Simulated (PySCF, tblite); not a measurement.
**C₅H₁₃BSe: geometry, infrared bands and NMR shifts**

Wanted: the infrared bands and NMR shifts of C₅H₁₃BSe (`BC(C)(C)C[Se]C`), by calculation.

Programs: tblite 0.8.0 and PySCF 2.14.0, with density-fitted response routines of our own. Each step states its level of theory. These are calculated values for one molecule in the gas phase, unless marked as measured. Atoms count from 0, in the outputs and in this text.

**1. The molecule as given**

20 atoms, charge 0, multiplicity 1; geometry from: force field or distance geometry start.

Bonds of the start (Å): B0–C1 1.57, C1–C2 1.51, C1–C3 1.49, C1–C4 1.53, C4–Se5 1.94, Se5–C6 1.93, B0–H7 1.19, B0–H8 1.18, C2–H9 1.12, C2–H10 1.09, C2–H11 1.11, C3–H12 1.13, C3–H13 1.13, C3–H14 1.11, C4–H15 1.11, C4–H16 1.10, C6–H17 1.13, C6–H18 1.11, C6–H19 1.10.

**2. Geometry optimisation with GFN2-xTB**

Job settings and geometry (Å):

```
{"job": {"kind": "relax", "xc": "GFN2-xTB", "basis": "xTB"}, "charge": 0, "multiplicity": 1}
B     -1.917300     1.048900    -0.588700
C     -0.995400    -0.097000    -0.041300
C     -1.040500    -0.010100     1.469900
C     -1.457700    -1.388900    -0.610400
C      0.427700     0.255600    -0.483100
Se     1.708300    -1.071900     0.112600
C      3.468600    -0.271300     0.075200
H     -3.039500     1.020600    -0.184100
H     -1.784600     1.354200    -1.719300
H     -1.957600     0.578000     1.742200
H     -1.116600    -0.955800     2.002600
H     -0.179900     0.610500     1.780000
H     -2.083900    -2.006300     0.093000
H     -0.604400    -2.061700    -0.917900
H     -2.024600    -1.171500    -1.537400
H      0.698900     1.198300     0.045100
H      0.442100     0.428700    -1.570300
H      3.555800     0.339400     1.019200
H      4.266500    -1.050000     0.074800
H      3.629000     0.416000    -0.765200
```

The run is started by

```sh
$ OMP_NUM_THREADS=1 python probes_run.py task.json out
```

The driver reads the jobs from task.json and runs them one after another.

Standard output:

```text
step      E/eV     max force
  0    -590.01986    2.457
  1    -590.32592    1.770
  2    -590.47097    1.189
  3    -590.58739    0.943
  4    -590.68115    0.542
  5    -590.70502    0.293
  6    -590.71885    0.277
  7    -590.73247    0.253
  8    -590.74914    0.366
  9    -590.76464    0.492
 10    -590.77818    0.442
 11    -590.78890    0.330
 12    -590.79862    0.259
 13    -590.80678    0.199
 14    -590.81349    0.250
 15    -590.82044    0.239
 16    -590.82791    0.255
 17    -590.83468    0.224
 18    -590.84036    0.206
 19    -590.84563    0.155
 20    -590.85151    0.175
 21    -590.85871    0.254
 22    -590.86754    0.392
 23    -590.87812    0.421
 24    -590.88913    0.292
 25    -590.89766    0.208
 26    -590.90345    0.177
 27    -590.90886    0.233
 28    -590.91519    0.222
 29    -590.92217    0.194
 30    -590.92840    0.174
 31    -590.93388    0.184
 32    -590.93800    0.224
 33    -590.94518    0.193
 34    -590.95215    0.138
 35    -590.95622    0.117
 36    -590.95869    0.124
 37    -590.96218    0.126
 38    -590.96671    0.158
 39    -590.97139    0.141
 40    -590.97447    0.137
 41    -590.97682    0.146
 42    -590.97995    0.124
 43    -590.98449    0.159
 44    -590.98957    0.264
 45    -590.99388    0.168
 46    -590.99775    0.183
 47    -591.00175    0.112
 48    -591.00456    0.113
 49    -591.00782    0.132
 50    -591.01006    0.117
 51    -591.01141    0.065
 52    -591.01215    0.057
 53    -591.01275    0.051
 54    -591.01330    0.072
 55    -591.01385    0.066
 56    -591.01438    0.052
 57    -591.01496    0.056
 58    -591.01560    0.082
 59    -591.01654    0.094
 60    -591.01776    0.080
 61    -591.01884    0.068
 62    -591.01952    0.048
 63    -591.01993    0.039
 64    -591.02022    0.038
 65    -591.02050    0.035
 66    -591.02075    0.034
 67    -591.02095    0.030
 68    -591.02113    0.028
 69    -591.02131    0.030
 70    -591.02153    0.036
 71    -591.02180    0.042
 72    -591.02209    0.044
 73    -591.02243    0.040
 74    -591.02281    0.039
 75    -591.02320    0.041
 76    -591.02352    0.037
 77    -591.02373    0.027
 78    -591.02389    0.028
 79    -591.02403    0.026
 80    -591.02414    0.036
 81    -591.02424    0.025
 82    -591.02432    0.017
 83    -591.02441    0.020
 84    -591.02451    0.024
 85    -591.02461    0.023
 86    -591.02468    0.022
 87    -591.02474    0.023
 88    -591.02483    0.026
 89    -591.02498    0.034
 90    -591.02518    0.034
 91    -591.02534    0.025
 92    -591.02543    0.026
 93    -591.02550    0.023
 94    -591.02559    0.022
 95    -591.02568    0.020
 96    -591.02576    0.023
 97    -591.02583    0.024
 98    -591.02594    0.027
 99    -591.02613    0.035
100    -591.02639    0.040
101    -591.02662    0.028
102    -591.02675    0.024
103    -591.02686    0.026
104    -591.02702    0.030
105    -591.02725    0.038
106    -591.02751    0.032
107    -591.02772    0.030
108    -591.02790    0.035
109    -591.02810    0.036
110    -591.02840    0.039
111    -591.02878    0.033
112    -591.02911    0.072
113    -591.02937    0.045
114    -591.02975    0.043
115    -591.03015    0.031
116    -591.03032    0.023
117    -591.03050    0.022
118    -591.03059    0.021
119    -591.03066    0.015
120    -591.03071    0.015
121    -591.03077    0.023
122    -591.03084    0.027
123    -591.03097    0.026
124    -591.03110    0.028
125    -591.03123    0.026
126    -591.03138    0.025
127    -591.03159    0.038
128    -591.03191    0.046
129    -591.03238    0.055
130    -591.03295    0.064
131    -591.03349    0.059
132    -591.03344    0.111
133    -591.03412    0.034
134    -591.03428    0.028
135    -591.03448    0.017
136    -591.03452    0.015
137    -591.03456    0.013
138    -591.03458    0.010
```

Relaxation path: (not every step is listed)

```tsv
step	energy from step 0 (eV)	largest force (eV/Å)
0	0.0000	2.4567
1	-0.3061	1.7696
2	-0.4511	1.1888
3	-0.5675	0.9425
4	-0.6613	0.5422
5	-0.6852	0.2930
6	-0.6990	0.2773
7	-0.7126	0.2534
8	-0.7293	0.3664
20	-0.8316	0.1748
32	-0.9181	0.2242
44	-0.9697	0.2637
56	-0.9945	0.0522
68	-1.0013	0.0282
80	-1.0043	0.0364
92	-1.0056	0.0260
104	-1.0072	0.0302
116	-1.0105	0.0233
128	-1.0121	0.0457
133	-1.0143	0.0338
134	-1.0144	0.0278
135	-1.0146	0.0170
136	-1.0147	0.0153
137	-1.0147	0.0130
138	-1.0147	0.0095
```

Close pairs (by a distance rule), those that changed most:

```tsv
bond	before (Å)	after (Å)	change (Å)
C1–C3	1.485	1.544	+0.059
C4–Se5	1.938	1.987	+0.049
C6–H17	1.128	1.088	-0.040
C3–H12	1.126	1.087	-0.039
C3–H13	1.129	1.092	-0.037
C2–H9	1.123	1.087	-0.036
C6–H18	1.115	1.086	-0.029
B0–H7	1.193	1.167	-0.026
```

The final coordinates are the input of the step that follows.

**3. Infrared spectrum with GFN2-xTB**

Job settings and geometry (Å):

```
{"job": {"kind": "ir", "xc": "GFN2-xTB", "basis": "xTB"}, "charge": 0, "multiplicity": 1}
B     -1.894625     1.069329    -0.672285
C     -0.968166     0.003699     0.045951
C     -1.188328    -0.103377     1.557534
C     -1.396177    -1.329884    -0.604209
C      0.509812     0.250078    -0.237270
Se     1.746299    -1.175428     0.385464
C      3.363197    -0.255687    -0.187349
H     -2.950839     1.304419    -0.235595
H     -1.552321     1.573770    -1.669022
H     -2.230034    -0.315906     1.781762
H     -0.573353    -0.908025     1.965013
H     -0.910839     0.824833     2.052356
H     -2.450664    -1.528585    -0.427832
H     -0.809864    -2.138860    -0.163080
H     -1.216929    -1.318845    -1.677141
H      0.848407     1.163451     0.258581
H      0.695272     0.341283    -1.309968
H      3.480451     0.659947     0.387962
H      4.203368    -0.919161    -0.004891
H      3.290187    -0.031237    -1.249017
```

Standard output:

```text
mode    cm-1     km/mol
  1      23.4      2.88
  2      84.5      0.44
  3     130.2      1.52
  4     142.5      0.06
  5     157.1      0.48
  6     188.7      1.86
  7     194.2      0.50
  8     220.8      0.62
  9     247.3      0.28
 10     276.4      0.67
 11     368.8      1.21
 12     383.0      1.24
 13     426.6      0.50
 14     577.9     22.94
 15     622.7      3.96
 16     768.7      1.01
 17     812.5     21.41
 18     818.2    131.92
 19     826.0     13.90
 20     875.3     19.74
 21     888.3      8.26
 22     913.5     35.42
 23     964.9      1.48
 24     989.2      9.78
 25    1013.7      2.60
 26    1066.1      0.55
 27    1156.9     40.24
 28    1201.1     15.25
 29    1208.7      7.25
 30    1229.2     28.32
 31    1253.2     52.45
 32    1290.7     15.61
 33    1390.8      4.35
 34    1411.3      5.30
 35    1433.8      7.98
 36    1440.3      3.14
 37    1440.7      3.47
 38    1479.4      1.75
 39    1486.5      0.90
 40    1494.2      6.94
 41    1502.0      5.30
 42    2652.7     94.49
 43    2691.8    119.25
 44    2935.8     29.57
 45    2945.4     20.78
 46    2969.3     27.74
 47    2983.1     55.46
 48    2999.6     13.43
 49    3005.3     19.43
 50    3027.5     34.03
 51    3030.9     11.46
 52    3033.4     34.11
 53    3037.8     11.84
 54    3045.6     41.10
```

The strongest bands and the atoms that carry them (share of the mass-weighted mode):

```tsv
cm⁻¹	km/mol	atoms
818	131.9	H8 30 %, H7 30 %, B0 25 %
914	35.4	C1 19 %, C3 16 %, H12 14 %, H13 10 %
1157	40.2	H7 19 %, C1 17 %, H8 15 %, H16 13 %
1253	52.5	C1 41 %, H16 25 %
2653	94.5	H8 65 %, H7 31 %
2692	119.2	H7 61 %, H8 28 %, B0 11 %
2983	55.5	H10 91 %
3046	41.1	H9 89 %
```

**4. Shielding tensors: PBE0/pcSseg-1**

Settings changed since step 3:

```diff
@@ -1,2 +1,2 @@
-{"job": {"kind": "ir", "xc": "GFN2-xTB", "basis": "xTB"}, "charge": 0, "multiplicity": 1}
+{"job": {"kind": "nmr", "xc": "PBE0", "basis": "pcSseg-1"}, "charge": 0, "multiplicity": 1}
 B     -1.894625     1.069329    -0.672285
```

Level: GIAO PBE0/pcSseg-1 NMR shielding, non-relativistic, gas phase.

Standard output:

```text
coarse grid: 70552 points
cycle   1  E = -2623.8250483137  dE = -6.240e-01  |g| = 7.417e-01  |ddm| = 3.867e+00
cycle   2  E = -2623.8231668692  dE =  1.881e-03  |g| = 5.465e-01  |ddm| = 7.289e-01
cycle   3  E = -2623.8670713322  dE = -4.390e-02  |g| = 1.503e-01  |ddm| = 5.246e-01
cycle   4  E = -2623.8723956953  dE = -5.324e-03  |g| = 3.637e-02  |ddm| = 1.846e-01
cycle   5  E = -2623.8727188593  dE = -3.232e-04  |g| = 1.096e-02  |ddm| = 4.485e-02
cycle   6  E = -2623.8727492889  dE = -3.043e-05  |g| = 1.535e-03  |ddm| = 1.056e-02
cycle   7  E = -2623.8727497523  dE = -4.634e-07  |g| = 7.059e-04  |ddm| = 1.829e-03
final grid: 150160 points
cycle   8  E = -2623.8727502395  dE =  2.067e-08  |g| = 9.082e-04  |ddm| = 2.451e-03
cycle   9  E = -2623.8727500605  dE =  1.790e-07  |g| = 1.222e-03  |ddm| = 1.817e-03
cycle  10  E = -2623.8727504504  dE = -3.899e-07  |g| = 9.619e-05  |ddm| = 1.089e-03
cycle  11  E = -2623.8727504527  dE = -2.309e-09  |g| = 7.356e-06  |ddm| = 9.391e-05
cycle  12  E = -2623.8727504527  dE = -1.091e-11  |g| = 5.648e-06  |ddm| = 1.594e-05
converged SCF energy = -2623.8727504527

GIAO shielding tensors (ppm)
atom      isotropic    diamagn.    paramagn.     s11        s22        s33       span
  0 B       11.571     194.088    -182.516    -56.027    -25.787    116.528    172.555
  1 C      149.163     245.360     -96.197    128.280    151.390    167.819     39.539
  2 C      158.638     247.511     -88.873    141.157    152.356    182.400     41.244
  3 C      168.480     248.506     -80.026    149.547    166.586    189.307     39.760
  4 C      133.599     250.346    -116.747     86.574    149.759    164.463     77.889
  5 Se    1769.327    3000.093   -1230.765   1499.299   1573.104   2235.579    736.279
  6 C      172.304     247.693     -75.389    157.870    170.125    188.917     31.047
  7 H       24.181      31.152      -6.971     16.550     27.599     28.393     11.842
  8 H       24.223      30.914      -6.691     15.993     27.572     29.105     13.112
  9 H       30.430      31.057      -0.626     26.045     27.784     37.461     11.416
 10 H       30.052      31.088      -1.035     24.046     32.936     33.175      9.129
 11 H       30.439      30.949      -0.510     26.128     27.909     37.280     11.152
 12 H       31.239      30.510       0.729     26.235     28.634     38.848     12.613
 13 H       30.106      30.958      -0.853     24.659     32.371     33.286      8.627
 14 H       31.112      31.027       0.084     26.520     28.450     38.365     11.846
 15 H       28.801      33.925      -5.124     23.140     28.886     34.377     11.237
 16 H       28.435      34.048      -5.613     22.405     27.732     35.168     12.763
 17 H       29.627      29.718      -0.092     23.168     27.246     38.467     15.300
 18 H       29.906      28.088       1.818     23.910     26.395     39.413     15.504
 19 H       29.799      29.829      -0.030     23.422     27.376     38.598     15.175
```

It took 81 s on 1 thread of Arm Neoverse N1, shared host; peak memory 0.92 GiB.

The references, computed at this level on geometries of the same kind, shield at (ppm): ¹H TMS 31.72, ¹³C TMS 186.9, ¹¹B BF3·OEt2 100.1, ⁷⁷Se Me2Se 1758. Their shielding less the atom's gives the shift. The references are single molecules in the gas phase. Atoms listed in one row are averaged.

```tsv
atoms	environment	σ (ppm)	δ (ppm)
C4	sp3 CH2 bonded to Se	133.6	53.3
C1	fully substituted sp3 carbon bonded to B	149.2	37.8
C2, C3	methyl carbon	163.6	23.4
C6	methyl carbon bonded to Se	172.3	14.6
H7, H8	hydrogen on a boron bonded to C	24.20	7.52
H15, H16	hydrogen on an sp3 CH2 bonded to Se	28.62	3.10
H17, H18, H19	hydrogen on a methyl carbon bonded to Se	29.78	1.94
H9, H10, H11, H12, H13, H14	hydrogen on a methyl carbon	30.56	1.15
B0	boron bonded to C, 2 H	11.6	88.5
Se5	selenium bonded to 2 C	1769	-11
```

Charges from the same density, by scheme (e):

```tsv
atoms	Mulliken	IAO	Hirshfeld	ESP fit
B0	0.25	0.08	0.16	0.25
C1	-0.67	-0.08	-0.05	0.65
C2, C3	-0.17	-0.41	-0.12	-0.51
C4	-0.18	-0.35	-0.08	-1.00
Se5	-0.17	0.09	0.03	-0.07
C6	-0.33	-0.54	-0.14	-0.54
```

Mayer bond orders: B0–C1 0.92, C1–C2 1.01, C1–C3 0.99, C1–C4 1.01, C4–Se5 0.98, Se5–C6 1.03.

**5. Summary of results**

```
                                                               quantity                       value
                              strongest single infrared mode (GFN2-xTB)        818 cm⁻¹, 132 km/mol
                                           zero-point energy (GFN2-xTB)              104.0 kcal/mol
¹³C shifts against TMS (PBE0/pcSseg-1, means over atoms taken as alike)  53.3, 37.8, 23.4, 14.6 ppm
 ¹H shifts against TMS (PBE0/pcSseg-1, means over atoms taken as alike)  7.52, 3.10, 1.94, 1.15 ppm
                            ¹¹B shifts against BF3·OEt2 (PBE0/pcSseg-1)                    88.5 ppm
                              ⁷⁷Se shifts against Me2Se (PBE0/pcSseg-1)                     -11 ppm
```

What this shows: Relaxing lowered the energy by 1.015 eV in 138 steps; the close pair that moved most is C1–C3, from 1.485 to 1.544 Å. No mode is imaginary among the 54: a minimum at this level. The strongest single mode, at 818 cm⁻¹, is spread over several atoms, H8, H7, B0 among them. GFN2-xTB is a fitted tight-binding method: band positions and strengths are rough. Its intensities can rank the bands wrongly. At PBE0/pcSseg-1: Shielding is most anisotropic at Se5 (span 736 ppm, paramagnetic term -1231 ppm). Spin-orbit coupling is left out, which matters for shieldings and couplings at and beside the heavy atoms.
